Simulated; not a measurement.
# LuSi2Pt2: a Pt atom hops into a vacancy

Aim: the barrier for Pt4 to jump 2.93 Å into the empty Pt site beside it, in a 2×2×1 supercell of LuSi2Pt2 with one Pt atom removed. The band relaxes its own ends first.

All numbers below are computed with an electronic-structure code (DFT PBE, plane waves, PAW, scalar-relativistic, no spin polarisation).

### Step 1. The system as given

The cell holds 19 atoms (Lu4Pt7Si8): a = 8.187 Å, b = 8.187 Å, c = 5.749 Å, α = 69.14°, β = 69.14°, γ = 90.00°.

The empty site lies at (2.01, 4.12, -2.48) Å, and Pt4 starts at (4.07, 2.03, -2.48) Å. All atoms were shaken by about 0.02 Å to break the symmetry.

The coordinates stand in the first input below.

### Step 2. The band

crystal.atoms is the first end and neb.final_atoms the second, which differs in Pt4 alone.

File input.yaml:

```yaml
crystal:
  lattice:
    - [0.0, 8.186818, 4.1e-07]
    - [8.186818, 0.0, 4.1e-07]
    - [2.04670475, 2.04670475, -4.96717679]
  atoms:
    - { symbol: Si, position: [0.18321696, 0.18411369, 0.26436911] }
    - { symbol: Si, position: [0.31446088, 0.31753022, 0.74030607] }
    - { symbol: Lu, position: [-0.00651099, -0.00367384, 0.00614855] }
    - { symbol: Pt, position: [0.1232205, 0.37227365, 0.50020815] }
    - { symbol: Si, position: [0.18621841, 0.68878434, 0.26235201] }
    - { symbol: Si, position: [0.31502099, 0.81532875, 0.74000014] }
    - { symbol: Lu, position: [0.00067691, 0.49629125, 0.00661163] }
    - { symbol: Pt, position: [0.37646739, 0.625694, 0.49868528] }
    - { symbol: Pt, position: [0.1336581, 0.87994984, 0.49454981] }
    - { symbol: Si, position: [0.68639029, 0.18870332, 0.26057725] }
    - { symbol: Si, position: [0.82223768, 0.31676555, 0.73477993] }
    - { symbol: Lu, position: [0.50297216, 0.00488982, -0.01019113] }
    - { symbol: Pt, position: [0.87608691, 0.12215101, 0.50236075] }
    - { symbol: Pt, position: [0.61914556, 0.37308882, 0.50314106] }
    - { symbol: Si, position: [0.68415555, 0.67817511, 0.26359367] }
    - { symbol: Si, position: [0.81312345, 0.81282422, 0.74390448] }
    - { symbol: Lu, position: [0.49596951, 0.4954527, 0.00497336] }
    - { symbol: Pt, position: [0.87842116, 0.626899, 0.49539831] }
    - { symbol: Pt, position: [0.62122464, 0.8711329, 0.49719591] }
kpoints:
  mp_grid: { grid: [2, 2, 3] }
magnetization:
  spin_polarized: false
scf:
  occupations: { method: fermi_dirac, width: 0.1 }
hamiltonian:
  pseudopotentials: { kind: paw }
  xc: pbe
basis:
  ecutwfc: 420
neb:
  images: 5
  relax_end_points: true
  climbing: true
  f_tol: 0.05
  max_iterations: 40
  order_check: false
  final_atoms:
    - { symbol: Si, position: [0.18321696, 0.18411369, 0.26436911] }
    - { symbol: Si, position: [0.31446088, 0.31753022, 0.74030607] }
    - { symbol: Lu, position: [-0.00651099, -0.00367384, 0.00614855] }
    - { symbol: Pt, position: [0.37825608, 0.12063351, 0.49991519] }
    - { symbol: Si, position: [0.18621841, 0.68878434, 0.26235201] }
    - { symbol: Si, position: [0.31502099, 0.81532875, 0.74000014] }
    - { symbol: Lu, position: [0.00067691, 0.49629125, 0.00661163] }
    - { symbol: Pt, position: [0.37646739, 0.625694, 0.49868528] }
    - { symbol: Pt, position: [0.1336581, 0.87994984, 0.49454981] }
    - { symbol: Si, position: [0.68639029, 0.18870332, 0.26057725] }
    - { symbol: Si, position: [0.82223768, 0.31676555, 0.73477993] }
    - { symbol: Lu, position: [0.50297216, 0.00488982, -0.01019113] }
    - { symbol: Pt, position: [0.87608691, 0.12215101, 0.50236075] }
    - { symbol: Pt, position: [0.61914556, 0.37308882, 0.50314106] }
    - { symbol: Si, position: [0.68415555, 0.67817511, 0.26359367] }
    - { symbol: Si, position: [0.81312345, 0.81282422, 0.74390448] }
    - { symbol: Lu, position: [0.49596951, 0.4954527, 0.00497336] }
    - { symbol: Pt, position: [0.87842116, 0.626899, 0.49539831] }
    - { symbol: Pt, position: [0.62122464, 0.8711329, 0.49719591] }
```

Run with:

```
dft run input.yaml --threads 4 --pin off --max-ram 8192MiB --backend cpu --events-out ev --progress --plain --runs-dir out
```

What it wrote, cut to the lines that bear on the results:

```text
Warning: neb: disabling space-group detection — the band's intermediate images generally break the endpoint symmetry, so no spatial operation reduces the k-mesh or symmetrises the density, except that a semilocal band can use its path's symmetry ahead of convergence; time reversal is [...]
Warning: RAYON_NUM_THREADS=4 ignored (pool sized by the plan → 4); use --threads N
[...]
Pseudopotentials: kind: paw
Pseudopotential: Si, paw, valence charge 4, recommended cutoff 420 eV (normal), Si.paw
Pseudopotential: Lu, paw, valence charge 25, recommended cutoff 420 eV (normal), Lu.paw
Pseudopotential: Pt, paw, valence charge 18, recommended cutoff 420 eV (normal), Pt.paw
Functional definition: PBE
[...]
parallel-image band execution: 4 concurrent image workers
NEB image 0
Crystal: 19 atoms, lattice volume = 332.920 Å³
Basis set: ecut = 420 eV, 6551 PW (Γ), exchange–correlation on 120×120×80 points (8 copies of the dense FFT grid, shifted against one another)
Bands: 155, of which v1, the nominal top of the filled ones, is band 129 counted from 1 (128 counted from 0)
Symmetry: 1 space group operations
k-points: 8 of 12 (time reversal used)
[...]
SCF iter   1: F=—  HF=-151692.853901 eV  |F-HF|=—  |Δ(HF+E_count)|=         —  Δρ=3.73e-3  dr2=6.11e-2  ethr=1.77e-3  ⟨swp⟩=7.2  Hψ=5844  notcnv=0  defer=11
[...]
NSCF: frozen V_eff on 8 k-points
NEB image 6
[...]
NSCF: frozen V_eff on 8 k-points
NEB end point (image 0): max|allowed force component| = 3.142e0 eV/Å (the criterion of neb.relax_end_points is 1.000e-2)
NEB end point (image 6): max|allowed force component| = 3.181e0 eV/Å (the criterion of neb.relax_end_points is 1.000e-2)
NEB image 0, for its relaxation
[...]
NEB image 0, for its relaxation
[...]
NEB image 0, for its relaxation
[...]
NEB image 0, for its relaxation
[...]
SCF iter  11: F=-151694.884375 eV  HF=-151694.884376 eV  |F-HF|=1.05e-7  |Δ(HF+E_count)|=   3.32e-8  Δρ=3.67e-6  dr2=9.23e-8  ethr=3.88e-11  ⟨swp⟩=6.0  Hψ=6456  notcnv=0
[...]
```

### Step 3. The output, continued

The log, continued, cut to the lines that bear on the results:

```text
NEB image 0, for its relaxation
SCF iter   1: F=—  HF=-151694.969744 eV  |F-HF|=—  |Δ(HF+E_count)|=         —  Δρ=6.07e-3  dr2=3.39e-1  ethr=1.07e-3  ⟨swp⟩=7.4  Hψ=3583  notcnv=0  defer=76
[...]
NEB image 0, for its relaxation
[...]
NEB image 0
[...]
NSCF: frozen V_eff on 8 k-points
NEB end point (image 0): relaxed in 52 SCF iterations, 2.078831 eV lower, largest move of an atom 0.225 Å; not tested for a saddle point
NEB image 6, for its relaxation
[...]
NEB image 6, for its relaxation
[...]
NEB image 6, for its relaxation
[...]
NEB image 6, for its relaxation
[...]
NEB image 6, for its relaxation
[...]
NEB image 6, for its relaxation
[...]
NEB image 6
[...]
SCF iter   5: F=-151694.910400 eV  HF=-151694.910400 eV  |F-HF|=1.46e-10  |Δ(HF+E_count)|=  5.82e-11  Δρ=1.64e-7  dr2=3.29e-10  ethr=1.00e-12  ⟨swp⟩=2.0  Hψ=1427  notcnv=0
```

### Step 4. More of the same log

Output, continued, cut to the lines that bear on the results:

```text
SCF iter   6: F=-151694.910400 eV  HF=-151694.910400 eV  |F-HF|=0.00e0  |Δ(HF+E_count)|=    0.00e0  Δρ=1.03e-7  dr2=3.31e-11  ethr=1.00e-12  ⟨swp⟩=2.8  Hψ=3944  notcnv=0
[...]
NSCF: frozen V_eff on 8 k-points
NEB end point (image 6): relaxed in 52 SCF iterations, 1.993350 eV lower, largest move of an atom 0.208 Å; not tested for a saddle point
NEB image 1
[...]
NEB image 2
[...]
NEB image 3
[...]
NEB image 4
[...]
NEB image 5
[...]
SCF iter   9: F=-151693.732427 eV  HF=-151693.732427 eV  |F-HF|=4.58e-8  |Δ(HF+E_count)|=   6.74e-8  Δρ=3.10e-6  dr2=5.68e-8  ethr=3.88e-11  ⟨swp⟩=6.0  Hψ=6478  notcnv=0
[...]
NEB iter   1: max|band force component| = 1.024e1 eV/Å  barrier→ = 6.9459 eV  barrier← = 6.9459 eV  Δτ_max = 0.2000 Å  (82 SCF iters)
[...]
    - { symbol: Pt, position: [0.11276932017318352, 0.8793785370688186, 0.49946920460936345] }
    - { symbol: Si, position: [0.6821609472916857, 0.18703545900959329, 0.22676152280097736] }
    - { symbol: Si, position: [0.8599355104935598, 0.3009199914496118, 0.7475133322788615] }
    - { symbol: Lu, position: [0.5006789717207527, 0.01845784426963156, -0.016696669627760122] }
    - { symbol: Pt, position: [0.8800690684944944, 0.11207882281766318, 0.49946936094897315] }
    - { symbol: Pt, position: [0.6704804358192604, 0.3693817039317332, 0.4712678796478577] }
    - { symbol: Si, position: [0.6787689953352061, 0.678078498054171, 0.2642203959868866] }
    - { symbol: Si, position: [0.7971841144427892, 0.796493587328501, 0.7926483269131257] }
    - { symbol: Lu, position: [0.492820934691728, 0.4921304741749865, 0.013007319996947425] }
    - { symbol: Pt, position: [0.8754973520506112, 0.6135868455589856, 0.5286182972690852] }
    - { symbol: Pt, position: [0.6142773640103578, 0.8748068044454959, 0.5286183135275133] }
```

Wall time 26 min (4 threads of Intel Xeon Platinum 8375C at 2.90GHz (Ice Lake), shared host); peak memory 3 GiB.

### Step 5. What the band shows

The 5 inner images lie between the fixed ends 0 and 6. Energy is taken from image 0, and the path length is the program's own coordinate along the band.

| image | path (Å) | energy (eV) | Pt4 x y z (Å) | band force (eV/Å) |
| --- | --- | --- | --- | --- |
| 0 | 0.000 | 0.0000 | 4.08 2.06 -2.49 | - |
| 1 | 0.690 | 0.5457 | 3.74 2.26 -2.58 | 0.005 |
| 2 | 1.380 | 1.2177 | 3.28 2.45 -2.82 | 0.005 |
| 3* | 2.070 | 1.5489 | 2.80 2.80 -2.95 | 0.014 |
| 4 | 2.760 | 1.2179 | 2.44 3.29 -2.82 | 0.005 |
| 5 | 3.449 | 0.5466 | 2.25 3.75 -2.58 | 0.005 |
| 6 | 4.139 | 0.0000 | 2.05 4.09 -2.49 | - |

The star marks the climbing image.

image, energy (eV) and a bar:
```
        0      0.000 
        1      0.546 ###########
        2      1.218 ########################
        3      1.549 ##############################
        4      1.218 ########################
        5      0.547 ###########
        6      0.000
```

The top of the band by iteration:

```
iteration  highest image above image 0 (eV)  largest band force (eV/Å)
        1                            6.9459                     10.241
        3                            2.5933                      1.143
        5                            2.3188                      0.103
        7                            2.3088                      0.208
        9                            2.2756                      0.482
       11                            1.9822                      0.818
       13                            1.6386                      0.440
       15                            1.6294                      0.759
       17                            1.5493                      0.062
       18                            1.5489                      0.014
```

The band as a trajectory file:

```xyz
19
Lattice="0.000 8.187 0.000 8.187 0.000 0.000 2.047 2.047 -4.967" Properties=species:S:1:pos:R:3 pbc="T T T" image=0 dE=0.0000
Si    2.040    2.199   -1.184
Si    3.940    4.099   -3.788
Lu    0.035    0.007   -0.009
Pt    4.082    2.057   -2.486
Si    6.141    2.035   -1.103
Si    8.336    4.099   -3.748
Lu    4.054    0.039   -0.002
Pt    6.102    4.074   -2.467
Pt    8.196    2.059   -2.499
Si    2.039    5.990   -1.224
Si    4.104    8.185   -3.869
Lu    0.015    4.077   -0.003
Pt    2.065    8.223   -2.505
Pt    4.080    6.130   -2.472
Si    6.140    6.144   -1.146
Si    8.182    8.186   -3.827
Lu    4.085    4.057    0.005
Pt    6.130    8.196   -2.486
Pt    8.192    6.133   -2.486
19
Lattice="0.000 8.187 0.000 8.187 0.000 0.000 2.047 2.047 -4.967" Properties=species:S:1:pos:R:3 pbc="T T T" image=1 dE=0.5457
Si    1.932    2.132   -1.056
Si    4.126    4.279   -3.678
Lu   -0.063   -0.062   -0.086
Pt    3.743    2.256   -2.578
Si    6.024    1.991   -1.186
Si    8.386    4.045   -3.794
Lu    4.036    0.104    0.029
Pt    6.285    4.032   -2.399
Pt    8.177    1.987   -2.530
Si    2.021    5.996   -1.171
Si    4.065    8.336   -3.799
Lu    0.043    4.107    0.037
Pt    1.984    8.208   -2.443
Pt    4.048    6.299   -2.385
Si    6.157    6.128   -1.219
Si    8.179    8.153   -3.888
Lu    4.075    4.063   -0.024
Pt    6.146    8.180   -2.564
Pt    8.248    6.103   -2.565
19
Lattice="0.000 8.187 0.000 8.187 0.000 0.000 2.047 2.047 -4.967" Properties=species:S:1:pos:R:3 pbc="T T T" image=2 dE=1.2177
Si    1.913    2.039   -0.934
Si    4.305    4.366   -3.547
Lu   -0.161   -0.126   -0.197
Pt    3.285    2.447   -2.819
Si    6.028    1.995   -1.187
Si    8.435    4.034   -3.778
Lu    4.028    0.128    0.068
Pt    6.411    4.012   -2.356
Pt    8.215    1.972   -2.523
Si    2.003    6.020   -1.139
Si    4.037    8.471   -3.729
Lu    0.072    4.111    0.065
Pt    1.938    8.199   -2.443
Pt    4.007    6.401   -2.342
Si    6.121    6.106   -1.273
Si    8.164    8.149   -3.917
Lu    4.071    4.059   -0.057
Pt    6.144    8.196   -2.601
Pt    8.254    6.108   -2.591
19
Lattice="0.000 8.187 0.000 8.187 0.000 0.000 2.047 2.047 -4.967" Properties=species:S:1:pos:R:3 pbc="T T T" image=3 dE=1.5489
Si    1.947    1.952   -0.864
Si    4.375    4.380   -3.465
Lu   -0.204   -0.198   -0.300
Pt    2.798    2.803   -2.947
Si    6.043    2.001   -1.126
Si    8.564    3.999   -3.713
Lu    4.059    0.123    0.083
Pt    6.448    3.994   -2.341
Pt    8.222    1.945   -2.481
Si    1.995    6.049   -1.126
Si    3.994    8.570   -3.713
Lu    0.117    4.065    0.083
Pt    1.940    8.227   -2.481
Pt    3.989    6.454   -2.341
Si    6.092    6.098   -1.312
Si    8.143    8.149   -3.937
Lu    4.056    4.061   -0.065
Pt    6.105    8.249   -2.626
Pt    8.244    6.111   -2.626
19
Lattice="0.000 8.187 0.000 8.187 0.000 0.000 2.047 2.047 -4.967" Properties=species:S:1:pos:R:3 pbc="T T T" image=4 dE=1.2179
Si    2.033    1.919   -0.934
Si    4.361    4.311   -3.547
Lu   -0.132   -0.156   -0.197
Pt    2.441    3.291   -2.819
Si    6.015    2.009   -1.139
Si    8.465    4.043   -3.728
Lu    4.106    0.078    0.065
Pt    6.396    4.013   -2.342
Pt    8.193    1.944   -2.443
Si    1.989    6.034   -1.187
Si    4.029    8.441   -3.778
Lu    0.122    4.034    0.068
Pt    1.967    8.221   -2.523
Pt    4.007    6.417   -2.356
Si    6.101    6.127   -1.273
Si    8.143    8.170   -3.917
Lu    4.054    4.077   -0.057
Pt    6.103    8.260   -2.591
Pt    8.190    6.150   -2.601
19
Lattice="0.000 8.187 0.000 8.187 0.000 0.000 2.047 2.047 -4.967" Properties=species:S:1:pos:R:3 pbc="T T T" image=5 dE=0.5466
Si    2.127    1.938   -1.055
Si    4.274    4.132   -3.678
Lu   -0.067   -0.057   -0.086
Pt    2.251    3.749   -2.578
Si    5.991    2.027   -1.171
Si    8.331    4.072   -3.799
Lu    4.102    0.049    0.038
Pt    6.294    4.055   -2.384
Pt    8.203    1.990   -2.443
Si    1.986    6.030   -1.186
Si    4.040    8.392   -3.794
Lu    0.099    4.042    0.029
Pt    1.982    8.184   -2.530
Pt    4.027    6.292   -2.399
Si    6.123    6.163   -1.219
Si    8.148    8.185   -3.888
Lu    4.057    4.081   -0.024
Pt    6.098    8.254   -2.565
Pt    8.175    6.153   -2.564
19
Lattice="0.000 8.187 0.000 8.187 0.000 0.000 2.047 2.047 -4.967" Properties=species:S:1:pos:R:3 pbc="T T T" image=6 dE=0.0000
Si    2.193    2.046   -1.184
Si    4.095    3.947   -3.788
Lu    0.003    0.042   -0.009
Pt    2.053    4.087   -2.486
Si    5.984    2.046   -1.224
Si    8.180    4.110   -3.869
Lu    4.072    0.022   -0.002
Pt    6.125    4.086   -2.472
Pt    8.218    2.071   -2.506
Si    2.030    6.147   -1.103
Si    4.094    8.342   -3.748
Lu    0.033    4.060   -0.002
Pt    2.054    8.202   -2.500
Pt    4.069    6.109   -2.466
Si    6.139    6.146   -1.145
Si    8.181    8.188   -3.826
Lu    4.052    4.091    0.004
Pt    6.129    8.199   -2.486
Pt    8.191    6.136   -2.486
```

### Step 6. Summary of results

| quantity | value |
| --- | --- |
| relaxation of the ends | 2.079 eV lower, moves up to 0.23 Å; 1.993 eV lower, moves up to 0.21 Å |
| barrier forwards | 1.549 eV |
| barrier backwards | 1.549 eV |
| second end relative to first | 0.000 eV |
| highest image | 3 of 0 to 6, climbing |
| band iterations | 18 |

In words: Along this path the system climbs 1.55 eV from the first end (60 kT at 300 K); with a typical attempt rate of 10^13 per second that is roughly 10^-13 events a second. Both ends agree in energy to 1 meV. The input switches the test of curvatures off, so the top was not shown to be a first-order saddle. The cell of 19 atoms is small, so the barrier is not converged with size.
